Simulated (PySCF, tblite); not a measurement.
# 3-bromobenzenesulfonyl chloride (C6H4BrClO2S): geometry, infrared bands and NMR shifts

Aim: predict the infrared bands and NMR shifts of 3-bromobenzenesulfonyl chloride (C6H4BrClO2S) (`O=S(=O)(Cl)c1cccc(Br)c1`).

The runs use tblite 0.8.0 and PySCF 2.14.0, with density-fitted response routines of our own; the level of theory stands in each step. All values are computed, except where a source is named. Atoms are numbered from 0 throughout.

### 1 The molecule as given

15 atoms, charge 0, multiplicity 1; geometry from: force field or distance geometry start.

Bonds of the start (Å): O0–S1 1.51, S1–O2 1.51, S1–Cl3 2.09, S1–C4 1.73, C4–C5 1.39, C5–C6 1.38, C6–C7 1.39, C7–C8 1.39, C8–Br9 1.91, C8–C10 1.37, C10–C4 1.38, C5–H11 1.09, C6–H12 1.08, C7–H13 1.08, C10–H14 1.09.

### 2 Optimising the geometry with GFN2-xTB

What the job is given:

```
{"job": {"kind": "relax", "xc": "GFN2-xTB", "basis": "xTB"}, "charge": 0, "multiplicity": 1}
O      2.938500     0.826600    -1.035100
S      2.327400    -0.354200    -0.323200
O      2.631200    -1.666100    -1.014300
Cl     3.159700    -0.318600     1.588200
C      0.626900    -0.118700    -0.110800
C      0.131300     1.174600    -0.135900
C     -1.205100     1.470600     0.010800
C     -2.095500     0.417200     0.190400
C     -1.595700    -0.882800     0.201200
Br    -2.856000    -2.304200     0.441300
C     -0.260300    -1.161800     0.049800
H      0.799800     2.023600    -0.263200
H     -1.536800     2.500400     0.004400
H     -3.158100     0.595600     0.303000
H      0.088200    -2.194200     0.071500
```

The run is started by

```
> OMP_NUM_THREADS=1 python probes_run.py task.json out
```

One launch serves the whole session: the jobs run in the order shown.

The program printed:

```text
step      E/eV     max force
  0    -948.81024    5.659
  1    -949.26090    1.089
  2    -949.29048    0.624
  3    -949.30930    0.498
  4    -949.34251    0.470
  5    -949.34948    0.356
  6    -949.35433    0.189
  7    -949.35722    0.159
  8    -949.36115    0.167
  9    -949.36411    0.144
 10    -949.36637    0.115
 11    -949.36782    0.111
 12    -949.36893    0.100
 13    -949.36991    0.095
 14    -949.37082    0.080
 15    -949.37171    0.086
 16    -949.37273    0.114
 17    -949.37387    0.139
 18    -949.37486    0.095
 19    -949.37553    0.072
 20    -949.37610    0.070
 21    -949.37682    0.100
 22    -949.37770    0.097
 23    -949.37840    0.055
 24    -949.37879    0.042
 25    -949.37908    0.060
 26    -949.37943    0.074
 27    -949.37981    0.054
 28    -949.38007    0.034
 29    -949.38021    0.026
 30    -949.38032    0.034
 31    -949.38044    0.034
 32    -949.38058    0.034
 33    -949.38069    0.027
 34    -949.38077    0.022
 35    -949.38083    0.021
 36    -949.38089    0.024
 37    -949.38094    0.020
 38    -949.38098    0.019
 39    -949.38103    0.023
 40    -949.38109    0.024
 41    -949.38115    0.024
 42    -949.38120    0.021
 43    -949.38124    0.018
 44    -949.38129    0.019
 45    -949.38134    0.018
 46    -949.38137    0.012
 47    -949.38139    0.014
 48    -949.38141    0.019
 49    -949.38143    0.020
 50    -949.38146    0.016
 51    -949.38149    0.012
 52    -949.38150    0.015
 53    -949.38151    0.016
 54    -949.38153    0.014
 55    -949.38154    0.008
```

Relaxation path: (not every step is listed)

```tsv
step	energy from step 0 (eV)	largest force (eV/Å)
0	0.0000	5.6593
1	-0.4507	1.0886
2	-0.4802	0.6244
3	-0.4991	0.4979
4	-0.5323	0.4698
5	-0.5392	0.3562
6	-0.5441	0.1886
7	-0.5470	0.1589
8	-0.5509	0.1673
12	-0.5587	0.1001
16	-0.5625	0.1141
20	-0.5659	0.0698
24	-0.5685	0.0419
28	-0.5698	0.0337
32	-0.5703	0.0343
36	-0.5707	0.0237
40	-0.5708	0.0237
44	-0.5711	0.0192
48	-0.5712	0.0187
50	-0.5712	0.0158
51	-0.5712	0.0124
52	-0.5713	0.0150
53	-0.5713	0.0162
54	-0.5713	0.0139
55	-0.5713	0.0076
```

Close pairs (by a distance rule), those that changed most:

```tsv
bond	before (Å)	after (Å)	change (Å)
S1–O2	1.514	1.425	-0.089
O0–S1	1.508	1.425	-0.083
S1–C4	1.730	1.775	+0.045
S1–Cl3	2.085	2.040	-0.045
C8–Br9	1.915	1.892	-0.023
C8–C10	1.373	1.387	+0.014
C10–H14	1.090	1.078	-0.011
C5–H11	1.088	1.077	-0.011
```

The end geometry stands in the next job.

### 3 Infrared spectrum with GFN2-xTB

What the job is given:

```
{"job": {"kind": "ir", "xc": "GFN2-xTB", "basis": "xTB"}, "charge": 0, "multiplicity": 1}
O      2.969576     0.739945    -1.015015
S      2.333279    -0.366716    -0.381569
O      2.556404    -1.686760    -0.869223
Cl     2.919882    -0.349457     1.572409
C      0.598072    -0.057606    -0.174141
C      0.150527     1.245100    -0.164583
C     -1.203346     1.474894     0.031853
C     -2.068673     0.409383     0.219991
C     -1.580571    -0.890851     0.205207
Br    -2.770987    -2.339948     0.457632
C     -0.230598    -1.141353     0.008268
H      0.855048     2.045870    -0.317412
H     -1.587828     2.482370     0.040884
H     -3.122180     0.582736     0.377684
H      0.176980    -2.139617    -0.013896
```

The program printed:

```text
mode    cm-1     km/mol
  1      20.6      0.85
  2      66.3      0.84
  3      89.5      4.12
  4     158.3      0.78
  5     202.0      2.70
  6     219.4      1.66
  7     266.1      3.12
  8     275.6      6.86
  9     311.4      7.35
 10     327.1     22.18
 11     382.7      8.02
 12     395.1      0.72
 13     471.0     64.53
 14     502.3    156.27
 15     542.2    236.74
 16     625.8     14.92
 17     643.5     10.04
 18     741.3     30.88
 19     789.4     19.83
 20     882.3      0.13
 21     902.1      0.16
 22     925.9      0.02
 23     965.1      9.42
 24    1076.0      4.28
 25    1103.6     15.47
 26    1113.0     60.79
 27    1151.7    300.75
 28    1171.1     25.86
 29    1224.0      7.86
 30    1296.1    329.16
 31    1317.9      2.03
 32    1408.4     23.36
 33    1420.3     34.21
 34    1553.0     21.16
 35    1591.5     30.77
 36    3100.7      7.26
 37    3109.8      3.71
 38    3110.1      2.97
 39    3121.1      0.22
```

Which atoms move in the most intense modes:

```tsv
cm⁻¹	km/mol	atoms
471	64.5	C8 26 %, C4 23 %, S1 22 %
502	156.3	S1 36 %, O0 25 %, O2 25 %
542	236.7	S1 41 %, C4 21 %, C8 14 %
741	30.9	C8 24 %, C4 20 %, C7 14 %, C10 12 %
1113	60.8	C8 16 %, C4 15 %, O0 13 %, O2 12 %
1152	300.8	O0 22 %, O2 22 %, S1 18 %, C4 12 %
1296	329.2	S1 44 %, O2 28 %, O0 28 %
1420	34.2	C7 14 %, C10 13 %, C6 13 %, H12 12 %
```

### 4 Nuclear shieldings: PBE0/pcSseg-1

Settings changed since step 3:

```diff
@@ -1,2 +1,2 @@
-{"job": {"kind": "ir", "xc": "GFN2-xTB", "basis": "xTB"}, "charge": 0, "multiplicity": 1}
+{"job": {"kind": "nmr", "xc": "PBE0", "basis": "pcSseg-1"}, "charge": 0, "multiplicity": 1}
 O      2.969576     0.739945    -1.015015
```

Level: GIAO PBE0/pcSseg-1 NMR shielding, non-relativistic, gas phase.

The program printed:

```text
coarse grid: 71296 points
cycle   1  E = -3812.3441690249  dE =  1.622e+00  |g| = 1.346e+00  |ddm| = 4.570e+00
cycle   2  E = -3811.5772400896  dE =  7.669e-01  |g| = 2.375e+00  |ddm| = 3.578e+00
cycle   3  E = -3812.5835478410  dE = -1.006e+00  |g| = 3.346e-01  |ddm| = 2.890e+00
cycle   4  E = -3812.6014907420  dE = -1.794e-02  |g| = 1.420e-01  |ddm| = 4.957e-01
cycle   5  E = -3812.6057863080  dE = -4.296e-03  |g| = 4.387e-02  |ddm| = 1.800e-01
cycle   6  E = -3812.6062194826  dE = -4.332e-04  |g| = 1.433e-02  |ddm| = 5.321e-02
cycle   7  E = -3812.6062704344  dE = -5.095e-05  |g| = 3.332e-03  |ddm| = 1.921e-02
cycle   8  E = -3812.6062729623  dE = -2.528e-06  |g| = 8.999e-04  |ddm| = 4.564e-03
final grid: 147720 points
cycle   9  E = -3812.6062617268  dE =  3.963e-07  |g| = 1.544e-03  |ddm| = 3.514e-03
cycle  10  E = -3812.6062601335  dE =  1.593e-06  |g| = 2.854e-03  |ddm| = 4.681e-03
cycle  11  E = -3812.6062623706  dE = -2.237e-06  |g| = 1.843e-04  |ddm| = 3.043e-03
cycle  12  E = -3812.6062623776  dE = -7.023e-09  |g| = 3.190e-05  |ddm| = 1.894e-04
cycle  13  E = -3812.6062623778  dE = -2.128e-10  |g| = 1.111e-05  |ddm| = 4.396e-05
converged SCF energy = -3812.6062623778

GIAO shielding tensors (ppm)
atom      isotropic    diamagn.    paramagn.     s11        s22        s33       span
  0 O       51.302     397.827    -346.525    -40.707     49.015    145.596    186.303
  1 S      183.427    1047.806    -864.379      4.688    129.787    415.806    411.118
  2 O       50.655     398.193    -347.538    -40.898     47.317    145.547    186.445
  3 Cl     290.524    1145.480    -854.956    -49.250    -25.033    945.854    995.104
  4 C       33.256     272.194    -238.938    -35.816     15.945    119.641    155.457
  5 C       57.521     250.330    -192.809    -36.405     26.462    182.507    218.912
  6 C       50.992     255.326    -204.334    -53.641     31.803    174.815    228.456
  7 C       42.406     249.124    -206.718    -60.875     32.304    155.789    216.664
  8 C       40.144     255.785    -215.642    -50.282     43.605    127.108    177.390
  9 Br    1959.550    3120.682   -1161.132   1486.325   1511.859   2880.467   1394.141
 10 C       51.663     247.471    -195.809    -37.083     32.895    159.177    196.261
 11 H       23.646      32.241      -8.595     19.307     23.282     28.348      9.040
 12 H       23.930      29.968      -6.038     20.104     25.045     26.639      6.535
 13 H       23.671      29.958      -6.287     18.759     22.638     29.617     10.858
 14 H       23.355      31.641      -8.287     17.492     21.144     31.429     13.937
```

Run time: 44 s. Hardware: 1 thread of Intel Xeon 6975P-C, shared host; peak memory 1.1 GiB.

Shifts follow as δ = σ(reference) − σ, with reference shieldings (ppm) from runs at the same level and on the same kind of geometry: ¹H TMS 31.72, ¹³C TMS 186.9, ¹⁷O H2O 336.1, ³³S CS2 504, ³⁵Cl HCl 950, ⁷⁹Br HBr 2622. The references are single molecules in the gas phase, so shifts against H2O, NH3, PH3, H3PO4 or CFCl3 are not on the usual liquid scales and can be off by tens of ppm. Atoms listed in one row are averaged.

```tsv
atoms	environment	σ (ppm)	δ (ppm)	δ scaled to CDCl3
C4	aromatic carbon bearing sulfur	33.3	153.7	143.7
C8	aromatic carbon bearing bromine	40.1	146.8	126.5
C7	aromatic CH	42.4	144.5	139.1
C6	aromatic CH	51.0	135.9	130.8
C10	aromatic CH	51.7	135.3	130.1
C5	aromatic CH	57.5	129.4	124.4
H14	hydrogen on an aromatic CH	23.35	8.36	7.99
H11	hydrogen on an aromatic CH	23.65	8.07	7.71
H13	hydrogen on an aromatic CH	23.67	8.05	7.69
H12	hydrogen on an aromatic CH	23.93	7.79	7.45
O0, O2	S=O oxygen	51.0	285.1	–
S1	sulfonyl sulfur	183	320	–
Cl3	chlorine bonded to S	291	659	–
Br9	bromine bonded to C	1960	662	–
```

The scaled column applies a straight-line fit of computed shieldings to shifts measured in CDCl3, with any fitted terms for Cl, Br or S neighbours (root-mean-square error 0.16 ppm for H, 1.9 ppm for C).

Charges from the same density, by scheme (e):

```tsv
atoms	Mulliken	IAO	Hirshfeld	ESP fit
O0, O2	-0.46	-0.83	-0.27	-0.37
S1	1.10	1.99	0.52	0.72
Cl3	-0.12	-0.27	-0.07	-0.12
C4	-0.56	-0.23	-0.03	0.05
C5	0.10	-0.14	-0.04	-0.17
C6	-0.08	-0.13	-0.03	-0.14
C7	0.10	-0.14	-0.04	0.03
C8	-0.27	-0.05	0.01	-0.22
Br9	-0.05	0.03	0.01	0.02
C10	0.26	-0.14	-0.05	0.03
```

Mayer bond orders: O0–S1 1.78, S1–O2 1.78, S1–Cl3 0.88, S1–C4 0.91, C4–C5 1.37, C5–C6 1.42, C6–C7 1.43, C7–C8 1.35, C8–Br9 1.09, C8–C10 1.33, C10–C4 1.33.

Ring of atoms C4, C5, C6, C7, C8, C10: NICS(0) -9.9, NICS(1) -11.3, NICS(1)zz -26.5 ppm (means of both faces).

### 5 Results

| quantity | value |
| --- | --- |
| strongest single infrared mode (GFN2-xTB) | 1296 cm⁻¹, 329 km/mol |
| zero-point energy (GFN2-xTB) | 55.1 kcal/mol |
| ¹³C shifts against TMS (PBE0/pcSseg-1) | 153.7, 146.8, 144.5, 135.9, 135.3, 129.4 ppm |
| ¹H shifts against TMS (PBE0/pcSseg-1) | 8.36, 8.07, 8.05, 7.79 ppm |
| ¹⁷O shifts against H2O (PBE0/pcSseg-1, means over atoms taken as alike) | 285.1 ppm |
| ³³S shifts against CS2 (PBE0/pcSseg-1) | 320 ppm |
| ³⁵Cl shifts against HCl (PBE0/pcSseg-1) | 659 ppm |
| ⁷⁹Br shifts against HBr (PBE0/pcSseg-1) | 662 ppm |

What this shows: Over 55 steps the energy fell by 0.571 eV; of the close pairs, S1–O2 changed most, 1.514 to 1.425 Å. All 39 modes are real, so the xTB geometry is a minimum. The strongest single mode, at 1296 cm⁻¹, has its largest shares on S1, O2 and O0 (the list is cut at 3 atoms). Unscaled tight-binding wavenumbers are off by several per cent, some by more. Its intensities can rank the bands wrongly. C8 stands next to heavy halogen, whose spin-orbit shielding this run leaves out, so the computed shift lies too far downfield, most of all for carbon beside Br or I. At PBE0/pcSseg-1: The widest tensor belongs to Br9: span 1394 ppm, with a paramagnetic part of -1161 ppm. NICS(1)zz of -27 ppm above the planar ring from C4 marks a diatropic (aromatic) ring current. Spin-orbit coupling is left out, which matters for shieldings and couplings at and beside the heavy atoms.
